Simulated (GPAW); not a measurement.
Runs of GPAW 26.7.0 on HPbNO4. The typed cell holds 7 atoms: a = 4.204 Å, b = 4.339 Å, c = 6.729 Å, α = 71.95°, β = 72.29°, γ = 62.23°. The cell was built by a generator and needn't be a form met in nature.

| task | level | potentials or basis | cell | band path | band points | eigensolver | optimizer | fmax | gap on the mesh (eV) | pressure (GPa) | largest force (eV/Å) |
| --- | --- | --- | --- | --- | --- | --- | --- | --- | --- | --- | --- |
| band structure | revPBE | the program's PAW data sets (release 1.2.1) made for this functional, pw | as given | XGY,LGZ,NGM,RG | 60 | - | - | - | 2.91 | (b) | 0.18 |
| band structure | BLYP | PAW data sets generated in the run's folder for this functional, pw | as given | XGY,LGZ,NGM,RG | 60 | davidson | - | - | 2.83 | 2.1 | (c) |
| band structure | RPBE | the program's PAW data sets (release 1.2.1) made for this functional, pw | as given | XGY,LGZ,NGM,RG | 60 | - | - | - | 2.91 | 2.4 | 0.24 |
| relaxation of cell and atoms | PBE | GPAW PAW data sets (gpaw-data 1.2.1), pw | relaxed to 2 GPa | - | - | - | LBFGS | 0.01 eV/Å | (a) | 2.0 | 0.01 |

Alike in all rows: no spin polarisation; k mesh 5 × 5 × 3; cutoff (eV) 800; smearing fermi-dirac 0.05 eV.

Question: Estimate the missing entries.

Answer: (a) 2.71; (b) 1.8; (c) 0.51.

Caveats: spin-orbit coupling is left out, which as a rule narrows the gap of such compounds by several tenths of an eV; the real-space grid changes only in steps as the cell moves (some runs); an odd mesh through Γ misses points on the zone boundary, where band edges often lie (some runs).

A k mesh can miss the band edges, and the runs leave out spin-orbit coupling on Pb.

Wall time of the runs with 7 atoms in the input: RPBE band structure, 57 s; revPBE band structure, 67 s; BLYP band structure, 68 s; PBE cell relaxation, 16 min. They ran on 8 MPI ranks of AMD EPYC 7R43 (Zen 3) or Intel Xeon Platinum 8259CL (Skylake/Cascade Lake). Each time covers all that its run computed. The hosts were shared, so the times are rough.
